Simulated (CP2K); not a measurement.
Runs of CP2K 2026.2 on GeW. It takes space group Fm-3m (No. 225, cubic). Conventional cell: a = 5.155 Å, b = 5.155 Å, c = 5.155 Å, α = 90.00°, β = 90.00°, γ = 90.00°. Ge (site symmetry m-3m) is surrounded by 6 W at 2.58 Å. W (site symmetry m-3m) is surrounded by 6 Ge at 2.58 Å. The cell was built by a generator and needn't be a form met in nature.

| task | level | cell | k mesh | k points reduced by the point group | NGRIDS | CUTOFF of the grids | EXTRAPOLATION | optimiser | gap on the mesh (eV) | pressure (GPa) | relaxed volume (Å³/atom) |
| --- | --- | --- | --- | --- | --- | --- | --- | --- | --- | --- | --- |
| single point | PBE | as given | 9 × 9 × 9 | yes | 4 | 450 Ry | - | - | none | 0.8 | - |
| relaxation of cell and atoms | PBEsol | relaxed | 7 × 7 × 7 | - | 5 | 675 Ry | USE_PREV_P | BFGS | none | 0.0 | (a) |
| relaxation of cell and atoms | BEEF-vdW | relaxed | 7 × 7 × 7 | - | 5 | 675 Ry | USE_PREV_P | BFGS | none | 0.0 | 17.16 |
| relaxation of cell and atoms | PBE | relaxed | 7 × 7 × 7 | - | 5 | 675 Ry | USE_PREV_P | BFGS | none | 0.0 | 17.19 |
| relaxation of cell and atoms | LDA | relaxed | 7 × 7 × 7 | - | 5 | 675 Ry | USE_PREV_P | BFGS | none | 0.0 | (b) |
| single point | PBE | atoms moved at random, drawn with an rms of 0.05 Å | 9 × 9 × 9 | yes | 5 | 450 Ry | - | - | none | 1.2 | - |

Alike in all rows: potentials or basis POTENTIAL_UZH Ge GTH-PBE-q4, W GTH-PBE-q14; TZVP-MOLOPT-PBE-GTH basis; no spin polarisation; smearing fermi-dirac 0.05 eV.

Q: Fill in the values left out.

A: (a) 16.88; (b) 16.78.

Caveats: the basis of atomic orbitals isn't converged, which shifts pressures, moduli and gaps; the potentials were made for another functional, which shifts forces and pressure (some runs); the run breaks the cell's symmetry a little (some runs).

A k mesh can miss the band edges, and the runs leave out spin-orbit coupling on Ge, W.

A gap of «none» marks a metal or a gap under the smearing width.

Wall times with 2 atoms in the input: PBE single point (2 runs), 54 to 67 s each; BEEF-vdW cell relaxation, 93 s; PBEsol cell relaxation, 2 min; PBE cell relaxation, 2.2 min; LDA cell relaxation, 2.3 min. They ran on one thread of AMD EPYC 9R45 (Zen 5) or Intel Xeon 6975P-C (Granite Rapids). Launch command of the longest: `OMP_NUM_THREADS=1 cp2k.psmp -i gew_vcrelax.inp -o gew_vcrelax.out`. This isn't a like-for-like benchmark. The hosts were shared with other jobs.
